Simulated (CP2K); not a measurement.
# CH3BOSe (SMILES BC(O)=[Se]): PM3, part 2 of 2

CP2K 2026.2. The steps go on from the part before.

## 3. The distorted shape, same level

File mol.inp:

```
&FORCE_EVAL
  METHOD QS
  &DFT
    CHARGE 0
    MULTIPLICITY 1
    # Quickstep
    &QS
      METHOD PM3
      EPS_DEFAULT 1.0E-10
      &SE
        &COULOMB
          CUTOFF [angstrom] 50
          RC_RANGE [angstrom] 0
        &END COULOMB
        &EXCHANGE
          CUTOFF [angstrom] 50
          RC_RANGE [angstrom] 0
        &END EXCHANGE
      &END SE
    &END QS
    &POISSON
      PERIODIC NONE
      POISSON_SOLVER ANALYTIC
    &END POISSON
    &SCF
      SCF_GUESS ATOMIC
      EPS_SCF 1.0E-07
      MAX_SCF 40
      &OT ON
        MINIMIZER DIIS
        PRECONDITIONER FULL_SINGLE_INVERSE
      &END OT
      &OUTER_SCF
        EPS_SCF 1.0E-07
        MAX_SCF 5
      &END OUTER_SCF
    &END SCF
    &PRINT
      &MOMENTS
        PERIODIC F
        REFERENCE COM
        MAX_MOMENT 1
      &END MOMENTS
      &MO_CUBES
        NLUMO 3
        NHOMO -1
        WRITE_CUBE F
      &END MO_CUBES
      &HIRSHFELD OFF
      &END HIRSHFELD
    &END PRINT
  &END DFT
  &SUBSYS
    &CELL
      ABC [angstrom] 11.5 11.4 9.3
      PERIODIC NONE
    &END CELL
    &COORD
      B      5.587729     6.560090     4.693575
      C      5.680299     5.023280     4.605035
      O      6.786949     4.359170     4.978285
      Se     4.345089     3.986910     4.007255
      H      4.022081     7.413090     4.159181
      H      6.507969     7.162900     5.096565
      H      7.477919     4.958370     5.292745
    &END COORD
  &END SUBSYS
&END FORCE_EVAL

&GLOBAL
  PROJECT mol
  RUN_TYPE ENERGY
  PRINT_LEVEL MEDIUM
&END GLOBAL
```

Run with:

```
OMP_NUM_THREADS=1 cp2k.psmp -i mol.inp > mol.out 2>&1
```

Standard output:

```text
CP2K| version string:                                       CP2K version 2026.2
 CP2K| Input file name                                                   mol.inp

 GLOBAL| Basis set file name                                           BASIS_SET
 GLOBAL| Potential file name                                           POTENTIAL
 GLOBAL| Coordinate file name                                      __STD_INPUT__
 GLOBAL| Method name                                                        CP2K
 GLOBAL| Project name                                                        mol
 GLOBAL| Run type                                                         ENERGY
 GLOBAL| FFT library                                                       FFTW3
 GLOBAL| Diagonalization library                                       ScaLAPACK
 GLOBAL| Global print level                                               MEDIUM
 GLOBAL| Total number of message passing processes                             1
 GLOBAL| Number of threads for this process                                    1
 GLOBAL| CPU model name                                                  UNKNOWN

 CELL| Volume [angstrom^3]:                                          1219.230000
 CELL| Vector a [angstrom]:      11.500     0.000     0.000   |a| =    11.500000
 CELL| Vector b [angstrom]:       0.000    11.400     0.000   |b| =    11.400000
 CELL| Vector c [angstrom]:       0.000     0.000     9.300   |c| =     9.300000
 CELL| Angle (b,c), alpha [degree]:                                    90.000000
 CELL| Angle (a,c), beta  [degree]:                                    90.000000
 CELL| Angle (a,b), gamma [degree]:                                    90.000000
 CELL| Numerically orthorhombic:                                             YES
 CELL| Periodicity                                                          NONE

 GENERATE|  Preliminary Number of Bonds generated:                             0
 GENERATE|  Achieved consistency in connectivity generation.

                                   2008 - 2015

 SEMIEMPIRICAL|                             Coulomb Integral cutoff/taper values
 SEMIEMPIRICAL| Cutoff [a.u.]                                             94.486
 SEMIEMPIRICAL| Taper  [a.u.]                                             94.486
 SEMIEMPIRICAL| Range  [a.u.]                                              0.000

 SEMIEMPIRICAL|                            Exchange Integral cutoff/taper values
 SEMIEMPIRICAL| Cutoff [a.u.]                                             94.486
 SEMIEMPIRICAL| Taper  [a.u.]                                             94.486
 SEMIEMPIRICAL| Range  [a.u.]                                              0.000

 ATOMIC KIND INFORMATION

  1. Atomic kind: B                                     Number of atoms:       1

     Orbital Basis Set                                              Boron_STO-6G

       Number of orbital shell sets:                                           2
       Number of orbital shells:                                               2
       Number of primitive Cartesian functions:                               12
       Number of Cartesian basis functions:                                    4
       Number of spherical basis functions:                                    4
       Norm type:                                                              2

     AE Potential information for                                          Boron
       Gaussian exponent of the core charge distribution:               2.974420
       Electronic configuration (s p d ...):                       2   1   0   0

  2. Atomic kind: C                                     Number of atoms:       1

     Orbital Basis Set                                             Carbon_STO-6G

       Number of orbital shell sets:                                           2
       Number of orbital shells:                                               2
       Number of primitive Cartesian functions:                               12
       Number of Cartesian basis functions:                                    4
       Number of spherical basis functions:                                    4
       Norm type:                                                              2

     AE Potential information for                                         Carbon
       Gaussian exponent of the core charge distribution:               3.373250
       Electronic configuration (s p d ...):                       2   2   0   0

  3. Atomic kind: O                                     Number of atoms:       1

     Orbital Basis Set                                             Oxygen_STO-6G

       Number of orbital shell sets:                                           2
       Number of orbital shells:                                               2
       Number of primitive Cartesian functions:                               12
       Number of Cartesian basis functions:                                    4
       Number of spherical basis functions:                                    4
       Norm type:                                                              2

     AE Potential information for                                         Oxygen
       Gaussian exponent of the core charge distribution:               3.753049
       Electronic configuration (s p d ...):                       2   4   0   0

  4. Atomic kind: Se                                    Number of atoms:       1

     Orbital Basis Set                                           Selenium_STO-6G

[... 96 lines left out ...]
  ----------------------------------- OT ---------------------------------------
  Minimizer      : DIIS                : direct inversion
                                         in the iterative subspace
                                         using   7 DIIS vectors
                                         safer DIIS on
  Preconditioner : FULL_SINGLE_INVERSE : inversion of
                                         H + eS - 2*(Sc)(c^T*H*c+const)(Sc)^T
  Precond_solver : DEFAULT
  stepsize       :    0.08000000                  energy_gap     :    0.08000000
  eps_taylor     :   0.10000E-15                  max_taylor     :             4
  ----------------------------------- OT ---------------------------------------

  Step     Update method      Time    Convergence         Total energy    Change
  ------------------------------------------------------------------------------
     1 OT DIIS     0.80E-01    0.0     0.31168464       -23.1817701742 -2.32E+01
     2 OT DIIS     0.80E-01    0.0     0.19290970       -24.2319987421 -1.05E+00
     3 OT DIIS     0.80E-01    0.0     0.16796641       -24.6027152897 -3.71E-01
[... 36 lines of this table left out ...]
    40 OT DIIS     0.80E-01    0.0     0.00053111       -25.9833191002 -4.71E-05

  Leaving inner SCF loop after reaching    40 steps.

  Core-core repulsion energy [eV]:                           1106.55804147890854
  Core Hamiltonian energy [eV]:                             -1121.19833908521514
  Two-electron integral energy [eV]:                        -1384.80354459177784
  Electronic energy [eV]:                                   -1813.60011138110417

  Total energy [eV]:                                         -707.04206990219552

  Atomic reference energy [eV]:                               709.68719295901735
  Heat of formation [kcal/mol]:                                60.99799160595888

  outer SCF iter =    1 RMS gradient =   0.53E-03 energy =        -25.9833191002

  ----------------------------------- OT ---------------------------------------
  Minimizer      : DIIS                : direct inversion
                                         in the iterative subspace
                                         using   7 DIIS vectors
                                         safer DIIS on
  Preconditioner : FULL_SINGLE_INVERSE : inversion of
                                         H + eS - 2*(Sc)(c^T*H*c+const)(Sc)^T
  Precond_solver : DEFAULT
  stepsize       :    0.08000000                  energy_gap     :    0.08000000
  eps_taylor     :   0.10000E-15                  max_taylor     :             4
  ----------------------------------- OT ---------------------------------------

  Step     Update method      Time    Convergence         Total energy    Change
  ------------------------------------------------------------------------------
     1 OT DIIS     0.80E-01    0.0     0.00223431       -25.9833487412 -2.96E-05
     2 OT DIIS     0.80E-01    0.0     0.00171520       -25.9834219921 -7.33E-05
     3 OT DIIS     0.80E-01    0.0     0.00085972       -25.9835267110 -1.05E-04
[... 26 lines of this table left out ...]
    30 OT DIIS     0.80E-01    0.0     0.00000010       -25.9835900209 -7.14E-13

  *** SCF run converged in    30 steps ***

  Core-core repulsion energy [eV]:                           1106.55804147890854
  Core Hamiltonian energy [eV]:                             -1121.27798833359134
  Two-electron integral energy [eV]:                        -1384.65899035159691
  Electronic energy [eV]:                                   -1813.60748350938957

  Total energy [eV]:                                         -707.04944203048103

  Atomic reference energy [eV]:                               709.68719295901735
  Heat of formation [kcal/mol]:                                60.82798627553746

  outer SCF iter =    2 RMS gradient =   0.97E-07 energy =        -25.9835900209
  outer SCF loop converged in   2 iterations or   70 steps

 POPULATION ANALYSIS

  # Atom   Element   Kind        Atomic population                    Net charge
       1      B         1                 2.478894                      0.521106
       2      C         2                 4.208359                     -0.208359
       3      O         3                 6.149895                     -0.149895
       4      Se        4                 6.119296                     -0.119296
       5      H         5                 1.079124                     -0.079124
       6      H         5                 1.155044                     -0.155044
       7      H         5                 0.809389                      0.190611
 # Total charge                          22.000000                      0.000000

 SE_DIPOLE| Dipole type                                             non-periodic
 SE_DIPOLE| Moment [a.u.]          -1.15536225      -1.15004472      -0.53802575
 SE_DIPOLE| Moment [Debye]         -2.93663764      -2.92312183      -1.36752492
 SE_DIPOLE| Derivative [a.u.]       0.00000000       0.00000000       0.00000000

 *** WARNING in qs_scf_post_se.F:140 :: Printing of MO cube files not ***
 *** implemented for Semi-Empirical method.                           ***

 ENERGY| Total FORCE_EVAL ( QS ) energy [hartree]            -25.983590020914168

 MEMORY| Estimated peak process memory [MiB]                                 139

 -------------------------------------------------------------------------------
 ----                             MULTIGRID INFO                            ----
 -------------------------------------------------------------------------------
 total grid count     :          2970              cutoff [a.u.]            1.00

 -------------------------------------------------------------------------------
 -                                                                             -
 -                                T I M I N G                                  -
 -                                                                             -
 -------------------------------------------------------------------------------
 SUBROUTINE                       CALLS  ASD         SELF TIME        TOTAL TIME
                                MAXIMUM       AVERAGE  MAXIMUM  AVERAGE  MAXIMUM
 CP2K                                 1  1.0    0.003    0.003    0.547    0.547
 qs_energies                          1  2.0    0.000    0.000    0.540    0.540
 scf_env_do_scf                       1  3.0    0.000    0.000    0.538    0.538
 scf_env_do_scf_inner_loop           70  4.0    0.004    0.004    0.528    0.528
 qs_scf_new_mos                      70  5.0    0.000    0.000    0.481    0.481
 qs_scf_loop_do_ot                   70  6.0    0.000    0.000    0.480    0.480
 ot_scf_mini                         70  7.0    0.001    0.001    0.459    0.459
 dbcsr_multiply_generic            1520 10.2    0.025    0.025    0.415    0.415
 ot_mini                             70  8.0    0.000    0.000    0.324    0.324
 qs_ot_get_derivative                70  9.0    0.000    0.000    0.273    0.273
 make_m2s                          3040 11.2    0.012    0.012    0.169    0.169
 multiply_cannon                   1520 11.2    0.075    0.075    0.121    0.121
 qs_ot_get_derivative_diag           39 10.0    0.000    0.000    0.111    0.111
 qs_ot_get_derivative_taylor         31 10.0    0.001    0.001    0.104    0.104
 qs_ot_get_p                         72  7.9    0.000    0.000    0.096    0.096
 -------------------------------------------------------------------------------

 -------------------------------------------------------------------------------
```

It took 0.78 s on 1 thread of Arm Neoverse V1, shared host.

## 4. Summary of results

The summary covers parts 1 to 2.

At PM3:

| quantity | value |
| --- | --- |
| first shape: total energy | -26.06903 Eh |
| first shape: dipole moment | 4.40 D |
| first shape: heat of formation | 7.2 kcal/mol |
| distorted shape: total energy | -25.98359 Eh |
| distorted shape: dipole moment | 4.36 D |
| distorted shape: heat of formation | 60.8 kcal/mol |
| energy change with the B1–H5 bond stretched from 1.163 to 1.861 Å | 2.325 eV |

With the B1–H5 bond stretched from 1.163 to 1.861 Å the energy rises by 2.33 eV (54 kcal/mol). The first shape isn't relaxed at this level, so the change isn't measured from a minimum.
